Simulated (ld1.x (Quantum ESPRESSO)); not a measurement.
# Ni: generating and testing a TM potential

Task: generate the file, and judge it by its errors in other configurations, its logarithmic derivatives, its ghosts and its cutoff.

The numbers are computed with ld1.x (Quantum ESPRESSO) 7.5 (PBEsol, scalar-relativistic, spin-unpolarised reference atom).

## Step 1: Starting point

Typed settings, in words:

```json
{"element": "nickel (Ni, Z = 28)", "type": "norm-conserving Troullier–Martins (Kleinman–Bylander form)", "frozen core": "[Ar]", "valence charge": "10", "reference configuration": "3d8 4s2 4p0", "partial waves": "4s (bound): rc 2.45 bohr; 4p (bound, empty): rc 2.00 bohr; 3d (bound): rc 1.35 bohr", "local potential": "all-electron potential smoothed inside 2.10 bohr (lloc = -1)", "core correction": "Bessel-smoothed model core inside 0.90 bohr"}
```

## Step 2: The generation run

Ni.in reads:

```
 &input
   title='Ni', zed=28., rel=1, dft='PBESOL', iswitch=3,
   config='[Ar] 3d8 4s2 4p0',
   nld=3, rlderiv=2.65, eminld=-3.0, emaxld=5.0, deld=0.02
 /
 &inputp
   pseudotype=2, tm=.true., lloc=-1, rcloc=2.10,
   nlcc=.true., new_core_ps=.true., rcore=0.90,
   file_pseudopw='Ni.UPF', file_wfcaegen='ae.wfc', file_wfcncgen='nc.wfc', file_beta='beta', file_chi='chi'
 /
3
4S  1  0   2.00   0.00  2.45  2.45  0.0
4P  2  1   0.00   0.00  2.00  2.00  0.0
3D  3  2   8.00   0.00  1.35  1.35  0.0
 &test
   configts(1)='3d8 4s2 4p0'
 /
```

On the command line:

```bash
$ ld1.x < Ni.in > Ni.out
```

Output in Ni.out (without the banner and most projector matrices):

```text
     Program LD1 v.7.5
     --------------------------- All-electron run ----------------------------

     Ni
     scalar relativistic calculation

     atomic number is 28.00
     dft =PBESOL   lsd =0 sic =0 latt =0  beta=0.20 tr2=1.0E-14
     Exchange-correlation= PBESOL
                           (   1   4  10   8   0   0   0)
     mesh =1195 r(mesh) =  98.77016 a.u. xmin = -7.00 dx = 0.01250
     1 Ry =  13.60569312 eV, c = 137.03599908

     n l     nl                  e(Ry)          e(Ha)          e(eV)
     1 0     1S 1( 2.00)      -603.0081      -301.5041     -8204.3437
     2 0     2S 1( 2.00)       -72.0919       -36.0459      -980.8602
     2 1     2P 1( 6.00)       -62.0452       -31.0226      -844.1684
     3 0     3S 1( 2.00)        -8.1420        -4.0710      -110.7772
     3 1     3P 1( 6.00)        -5.2371        -2.6186       -71.2545
     3 2     3D 1( 8.00)        -0.6542        -0.3271        -8.9004
     4 0     4S 1( 2.00)        -0.4162        -0.2081        -5.6621
     4 1     4P 1( 0.00)        -0.0876        -0.0438        -1.1922

     final scf error:  5.1E-15 reached in  39 iterations

     Etot =   -3038.473244 Ry,   -1519.236622 Ha,  -41340.534517 eV

     Ekin =    3080.334450 Ry,    1540.167225 Ha,   41910.085242 eV
     Encl =   -7295.645835 Ry,   -3647.822917 Ha,  -99262.318363 eV
     Eh   =    1300.641018 Ry,     650.320509 Ha,   17696.122551 eV
     Exc  =    -123.802877 Ry,     -61.901438 Ha,   -1684.423945 eV

     normalization and overlap integrals

     s(1S/1S) =  1.000000  <r> =   0.0541  <r2> =    0.0039  r(max) =   0.0353
     s(2S/2S) =  1.000000  <r> =   0.2451  <r2> =    0.0709  r(max) =   0.2055
     s(2P/2P) =  1.000000  <r> =   0.2154  <r2> =    0.0570  r(max) =   0.1641
     s(3S/3S) =  1.000000  <r> =   0.7406  <r2> =    0.6339  r(max) =   0.6410
     s(3P/3P) =  1.000000  <r> =   0.7790  <r2> =    0.7171  r(max) =   0.6491
     s(3D/3D) =  1.000000  <r> =   1.0113  <r2> =    1.3894  r(max) =   0.6252
     s(4S/4S) =  1.000000  <r> =   2.7945  <r2> =    9.1358  r(max) =   2.2374
     s(4P/4P) =  1.000000  <r> =   4.3319  <r2> =   22.9842  r(max) =   3.1355

     ------------------------ End of All-electron run ------------------------

     --------------------- Generating NC pseudopotential ---------------------

      Generating local potential from pseudized AE potential:
      Matching radius rcloc =   2.1000

      Local pseudo, rcloc= 2.102 Estimated cut-off energy=     5.52 Ry

      Computing core charge for nlcc:

       r > 0.91 : true rho core
      Core charge pseudized with two Bessel functions
      Integrated core pseudo-charge :  10.46

      Wfc   4S  rcut= 2.442  Using Troullier-Martins method

      Wfc   4P  rcut= 1.999  Using Troullier-Martins method

      Wfc   3D  rcut= 1.340  Using Troullier-Martins method

     ------------------- End of pseudopotential generation -------------------

     [... the all-electron block is printed once more ...]


     Computing logarithmic derivative in   2.64869
     Computing logarithmic derivative in   2.64869
     Computing the partial wave expansion
     R is outside the sphere for l=    0 j= 0.00
     R is outside the sphere for l=    1 j= 0.00
     R is outside the sphere for l=    2 j= 0.00

     ---------------------- Testing the pseudopotential ----------------------

     Ni
     scalar relativistic calculation

     atomic number is 28.00   valence charge is 10.00
     dft =PBESOL   lsd =0 sic =0 latt =0  beta=0.20 tr2=1.0E-14
     mesh =1195 r(mesh) =  98.77016 xmin = -7.00 dx = 0.01250

     n l     nl             e AE (Ry)        e PS (Ry)    De AE-PS (Ry)
     3 2     3D   1( 8.00)       -0.65417       -0.65418        0.00001
     1 0     4S   1( 2.00)       -0.41616       -0.41616        0.00000
     2 1     4P   1( 0.00)       -0.08762       -0.08762       -0.00000

     eps = 2.0E-15  iter =  8

     Etot =   -3038.473244 Ry,   -1519.236622 Ha,  -41340.534517 eV
     Etotps =   -99.016963 Ry,     -49.508481 Ha,   -1347.194412 eV

     Ekin =     113.339734 Ry,      56.669867 Ha,    1542.065635 eV
     Encl =    -157.708562 Ry,     -78.854281 Ha,   -2145.734295 eV
     Ehrt =      72.286427 Ry,      36.143213 Ha,     983.506941 eV
     Ecxc =     -41.316778 Ry,     -20.658389 Ha,    -562.143402 eV
     (Ecc =     -22.489310 Ry,     -11.244655 Ha,    -305.982655 eV)
     Epseu=     -85.617784 Ry,     -42.808892 Ha,   -1164.889291 eV

     ---------------------- End of pseudopotential test ----------------------
```

Wall time 1.2 s (1 thread of Neoverse-V2, shared host). (Generation and the later configuration tests together.)

Partial waves on a coarse radial grid (AE all-electron, PS pseudo):

```
r (bohr)    4s AE   4s PS    4p AE   4p PS
   0.123   0.1346  0.0224   0.0992  0.0024
   0.245   0.0870  0.0454   0.0210  0.0094
   0.368  -0.1349  0.0702  -0.0966  0.0208
   0.490  -0.2617  0.0973  -0.1599  0.0358
   0.613  -0.2643  0.1280  -0.1650  0.0540
   0.735  -0.1844  0.1627  -0.1310  0.0744
   0.858  -0.0643  0.2026  -0.0757  0.0969
   0.980   0.0650  0.2475  -0.0123  0.1208
   1.103   0.1894  0.2980   0.0527  0.1469
   1.225   0.2990  0.3523   0.1145  0.1750
   1.348   0.3925  0.4094   0.1721  0.2062
   1.470   0.4682  0.4657   0.2237  0.2398
   1.593   0.5284  0.5186   0.2700  0.2757
   1.715   0.5737  0.5641   0.3105  0.3117
   1.838   0.6067  0.6004   0.3460  0.3461
   1.960   0.6286  0.6256   0.3765  0.3765
   2.083   0.6414  0.6405   0.4028  0.4028
   2.205   0.6464  0.6462   0.4248  0.4248
   2.328   0.6449  0.6449   0.4432  0.4432
   2.450   0.6381  0.6381   0.4581  0.4581
   2.573   0.6269  0.6269   0.4700  0.4700
   2.695   0.6122  0.6122   0.4791  0.4791
   2.818   0.5947  0.5947   0.4857  0.4857
   2.940   0.5753  0.5753   0.4899  0.4899
   3.063   0.5541  0.5541   0.4922  0.4922
   3.185   0.5320  0.5320   0.4926  0.4926
```

## Step 3: Transferability test

Ni.test.in reads:

```
 &input
   title='Ni', zed=28., rel=1, dft='PBESOL', iswitch=2,
   config='[Ar] 3d8 4s2 4p0'
 /
 &test
   file_pseudo='Ni.UPF', nconf=8,
   configts(1)='3d8 4s2 4p0',
   configts(2)='3d8 4s1 4p0',
   configts(3)='3d8 4s0 4p0',
   configts(4)='3d7 4s0 4p0',
   configts(5)='3d9 4s1 4p0',
   configts(6)='3d8 4s1.5 4p0',
   configts(7)='3d8 4s1 4p1',
   configts(8)='3d8.5 4s1.5 4p0'
 /
```

On the command line:

```bash
$ ld1.x < Ni.test.in > Ni.test.out
```

Ni.test.out, the pseudopotential blocks:

```text
     ---------------------- Testing the pseudopotential ----------------------

     Ni
     scalar relativistic calculation

     atomic number is 28.00   valence charge is 10.00
     dft =PBESOL   lsd =0 sic =0 latt =0  beta=0.20 tr2=1.0E-14
     mesh =1195 r(mesh) =  98.77016 xmin = -7.00 dx = 0.01250

     n l     nl             e AE (Ry)        e PS (Ry)    De AE-PS (Ry)
     3 2     3D   1( 8.00)       -0.65417       -0.65418        0.00001
     1 0     4S   1( 2.00)       -0.41616       -0.41616        0.00000
     2 1     4P   1( 0.00)       -0.08762       -0.08762       -0.00000

     eps = 9.8E-16  iter =  4

     Etot =   -3038.473244 Ry,   -1519.236622 Ha,  -41340.534517 eV
     Etotps =   -99.016963 Ry,     -49.508481 Ha,   -1347.194411 eV

     Ekin =     113.339734 Ry,      56.669867 Ha,    1542.065634 eV
     Encl =    -157.708562 Ry,     -78.854281 Ha,   -2145.734293 eV
     Ehrt =      72.286427 Ry,      36.143213 Ha,     983.506939 eV
     Ecxc =     -41.316778 Ry,     -20.658389 Ha,    -562.143402 eV
     (Ecc =     -22.489310 Ry,     -11.244655 Ha,    -305.982655 eV)
     Epseu=     -85.617784 Ry,     -42.808892 Ha,   -1164.889290 eV

     ---------------------- End of pseudopotential test ----------------------

     ---------------------- Testing the pseudopotential ----------------------

     Ni
     [...]
     n l     nl             e AE (Ry)        e PS (Ry)    De AE-PS (Ry)
     3 2     3D   1( 8.00)       -1.31961       -1.31558       -0.00403
     1 0     4S   1( 1.00)       -0.96845       -0.96958        0.00113
     2 1     4P   1( 0.00)       -0.55314       -0.55398        0.00084

     eps = 3.5E-15  iter =  9

     Etot =   -3037.787020 Ry,   -1518.893510 Ha,  -41331.197968 eV
     Etotps =   -98.330276 Ry,     -49.165138 Ha,   -1337.851557 eV
     dEtot_ae =       0.686224 Ry
     dEtot_ps =       0.686687 Ry,   Delta E=      -0.000463 Ry

     [...]
     ---------------------- End of pseudopotential test ----------------------

     ---------------------- Testing the pseudopotential ----------------------

     Ni
     [...]
     n l     nl             e AE (Ry)        e PS (Ry)    De AE-PS (Ry)
     3 2     3D   1( 8.00)       -2.08291       -2.07838       -0.00453
     1 0     4S   1( 0.00)       -1.57641       -1.58290        0.00649  !
     2 1     4P   1( 0.00)       -1.08772       -1.09351        0.00578  !

     eps = 8.9E-15  iter =  8

     Etot =   -3036.518386 Ry,   -1518.259193 Ha,  -41313.937317 eV
     Etotps =   -97.058304 Ry,     -48.529152 Ha,   -1320.545496 eV
     dEtot_ae =       1.954858 Ry
     dEtot_ps =       1.958659 Ry,   Delta E=      -0.003801 Ry

     [...]
     ---------------------- End of pseudopotential test ----------------------

     ---------------------- Testing the pseudopotential ----------------------

     Ni
     [...]
     n l     nl             e AE (Ry)        e PS (Ry)    De AE-PS (Ry)
     3 2     3D   1( 7.00)       -3.45662       -3.50594        0.04932  !
     1 0     4S   1( 0.00)       -2.43992       -2.46837        0.02845  !
     2 1     4P   1( 0.00)       -1.84973       -1.86610        0.01637  !

     eps = 1.8E-15  iter =  7

     Etot =   -3033.766837 Ry,   -1516.883419 Ha,  -41276.500594 eV
     Etotps =   -94.287404 Ry,     -47.143702 Ha,   -1282.845478 eV
     dEtot_ae =       4.706407 Ry
     dEtot_ps =       4.729559 Ry,   Delta E=      -0.023153 Ry

     [...]
     ---------------------- End of pseudopotential test ----------------------

     ---------------------- Testing the pseudopotential ----------------------

     Ni
     [...]
     n l     nl             e AE (Ry)        e PS (Ry)    De AE-PS (Ry)
     3 2     3D   1( 9.00)       -0.34286       -0.33092       -0.01194  !
     1 0     4S   1( 1.00)       -0.33024       -0.33613        0.00588  !
     2 1     4P   1( 0.00)       -0.05116       -0.05383        0.00266

     eps = 7.7E-15  iter = 12

     Etot =   -3038.591457 Ry,   -1519.295729 Ha,  -41342.142892 eV
     Etotps =   -99.124616 Ry,     -49.562308 Ha,   -1348.659105 eV
     dEtot_ae =      -0.118213 Ry
     dEtot_ps =      -0.107653 Ry,   Delta E=      -0.010560 Ry

     [...]
     ---------------------- End of pseudopotential test ----------------------

     ---------------------- Testing the pseudopotential ----------------------

     Ni
     [...]
     n l     nl             e AE (Ry)        e PS (Ry)    De AE-PS (Ry)
     3 2     3D   1( 8.00)       -0.97270       -0.97064       -0.00206
     1 0     4S   1( 1.50)       -0.68330       -0.68361        0.00031
     2 1     4P   1( 0.00)       -0.30815       -0.30832        0.00018

     eps = 4.8E-17  iter = 10

     Etot =   -3038.199279 Ry,   -1519.099640 Ha,  -41336.807037 eV
     Etotps =   -98.742906 Ry,     -49.371453 Ha,   -1343.465684 eV
     dEtot_ae =       0.273965 Ry
     dEtot_ps =       0.274056 Ry,   Delta E=      -0.000092 Ry

     [...]
     ---------------------- End of pseudopotential test ----------------------

     ---------------------- Testing the pseudopotential ----------------------

     Ni
     [...]
     n l     nl             e AE (Ry)        e PS (Ry)    De AE-PS (Ry)
     3 2     3D   1( 8.00)       -0.79571       -0.79495       -0.00075
     1 0     4S   1( 1.00)       -0.50666       -0.50695        0.00030
     2 1     4P   1( 1.00)       -0.15516       -0.15511       -0.00005

     eps = 7.7E-15  iter =  9

     Etot =   -3038.132919 Ry,   -1519.066460 Ha,  -41335.904168 eV
     Etotps =   -98.676441 Ry,     -49.338220 Ha,   -1342.561370 eV
     dEtot_ae =       0.340324 Ry
     dEtot_ps =       0.340522 Ry,   Delta E=      -0.000198 Ry

     [...]
     ---------------------- End of pseudopotential test ----------------------

     ---------------------- Testing the pseudopotential ----------------------

     Ni
     [...]
     n l     nl             e AE (Ry)        e PS (Ry)    De AE-PS (Ry)
     3 2     3D   1( 8.50)       -0.48586       -0.47696       -0.00890  !
     1 0     4S   1( 1.50)       -0.37127       -0.37372        0.00245
     2 1     4P   1( 0.00)       -0.06830       -0.06957        0.00127

     eps = 4.0E-17  iter = 12

     Etot =   -3038.560536 Ry,   -1519.280268 Ha,  -41341.722182 eV
     Etotps =   -99.101208 Ry,     -49.550604 Ha,   -1348.340627 eV
     dEtot_ae =      -0.087292 Ry
     dEtot_ps =      -0.084245 Ry,   Delta E=      -0.003047 Ry

     [...]
     ---------------------- End of pseudopotential test ----------------------
```

Energies count from the reference configuration 3d8 4s2 4p0; the error is all-electron less pseudo.

| valence configuration | charge | ΔE all-electron (eV) | error AE − PS (meV) |
| --- | --- | --- | --- |
| 3d8 4s1 4p0 | +1 | 9.337 | -6.3 |
| 3d8 4s0 4p0 | +2 | 26.597 | -52 |
| 3d7 4s0 4p0 | +3 | 64.034 | -315 |
| 3d9 4s1 4p0 | 0 | -1.608 | -144 |
| 3d8 4s1.5 4p0 | +0.5 | 3.727 | -1.3 |
| 3d8 4s1 4p1 | 0 | 4.630 | -2.7 |
| 3d8.5 4s1.5 4p0 | 0 | -1.188 | -41 |

## Step 4: Scattering by logarithmic derivatives

Taken from the files of the generation run. The phase is arctan(r·u′/u) with u = r·R, unwrapped, with energies in Ry. A pole is an energy at which the radial function vanishes at the test radius. The pseudo phase is shifted by a multiple of π to meet the all-electron one at the reference energy. Levels narrower than the energy grid can be missing from the poles. The last column is the largest difference on the grid between −1 and +1 Ry.

| channel | radius (bohr) | reference (Ry) | poles AE | poles PS | window around the reference with phases within 0.05 rad (Ry) | largest difference near zero (rad) |
| --- | --- | --- | --- | --- | --- | --- |
| s | 2.65 | -0.42 | 1.08 | 0.96, 3.19 | below 1.5 | 0.017 |
| p | 2.65 | -0.09 | 2.08 | 1.87 | below 2.3 | 0.014 |
| d | 2.65 | -0.65 | -0.57, 3.89 | -0.57, 4.38 | below 0.9 | 0.046 |

Phases (rad) along the scan:

| E (Ry) | d AE | d PS | p AE | p PS |
| --- | --- | --- | --- | --- |
| -3.00 | 1.360 | 1.360 | 1.336 | 1.335 |
| -2.52 | 1.342 | 1.342 | 1.311 | 1.309 |
| -2.04 | 1.317 | 1.317 | 1.276 | 1.274 |
| -1.56 | 1.278 | 1.279 | 1.224 | 1.222 |
| -1.08 | 1.187 | 1.189 | 1.137 | 1.135 |
| -0.60 | -1.493 | -1.492 | 0.958 | 0.956 |
| -0.12 | -1.873 | -1.867 | 0.454 | 0.454 |
| 0.36 | -2.011 | -1.997 | -0.675 | -0.682 |
| 0.84 | -2.250 | -2.204 | -1.232 | -1.246 |
| 1.32 | -2.885 | -2.709 | -1.429 | -1.448 |
| 1.80 | -3.908 | -3.694 | -1.529 | -1.557 |
| 2.28 | -4.357 | -4.254 | -1.596 | -1.641 |
| 2.76 | -4.535 | -4.471 | -1.650 | -1.735 |
| 3.24 | -4.630 | -4.580 | -1.704 | -1.902 |
| 3.72 | -4.694 | -4.648 | -1.769 | -2.593 |
| 4.20 | -4.744 | -4.697 | -1.863 | -4.195 |
| 4.68 | -4.791 | -4.737 | -2.040 | -4.514 |

## Step 5: Cutoff and ghost test in a Bessel basis

This step uses the generator's waves and projectors in a separate script. Basis: spherical Bessel functions vanishing at 20 bohr, q² up to the cutoff; potential fixed at the reference.

All-electron valence levels (Ry): 4s -0.4162, 4p -0.0876, 3d -0.6542. The lowest levels of each channel (Ry) by cutoff; the last column sums, over occupied levels, occupation times the distance from the level at 400 Ry. A positive value at high cutoff is not a bound level.

```csv
cutoff (Ry),s #1,p #1,d #1,f #1,Σ f·Δε (mRy)
8,-0.4131,-0.0867,0.0639,0.1135,5750.2
18,-0.4154,-0.0871,0.0637,0.1135,5744.6
35,-0.4161,-0.0875,0.0634,0.1135,5740.9
55,-0.4162,-0.0876,0.0560,0.1135,5681.0
80,-0.4162,-0.0876,-0.4258,0.1135,1827.3
120,-0.4162,-0.0876,-0.6478,0.1135,50.7
140,-0.4162,-0.0876,-0.6535,0.1135,5.4
200,-0.4162,-0.0876,-0.6539,0.1135,2.0
260,-0.4162,-0.0876,-0.6541,0.1135,0.4
350,-0.4162,-0.0876,-0.6542,0.1135,0.0
400,-0.4162,-0.0876,-0.6542,0.1135,0.0
```

The sum stays within 10 mRy from 140 Ry and within 1 mRy from 260 Ry. The sum leaves out empty levels, which can need more. Ghost test: no level below the all-electron spectrum of its channel (s, p, d, f tested).

## Step 6: Outcome

```
                                                quantity                      value
               cutoffs for 10 and 1 mRy, occupied levels          140 Ry and 260 Ry
                                            bound ghosts                 none found
                            largest test error (AE − PS)  -315 meV, for 3d7 4s0 4p0
largest phase difference near zero energy, channels read                  0.046 rad
```

In words: The worst unpolarised test, 3d7 4s0 4p0, is off by 315 meV on 64.0 eV; by total energies transferability rates as poor. That test lies far up in energy; among those under 40 eV, nearer to bonding, the largest error is 144 meV. It counts as very hard, with 140 Ry needed at the looser tolerance. The slowest occupied level is 3d: taken alone it needs 140 Ry to come within 1 mRy, against 18 Ry for 4s. The Bessel-basis test finds no level below the valence levels. Near zero energy the largest phase difference among the channels read is 0.05 rad, in the d channel. All of this concerns the isolated atom, not yet a solid.
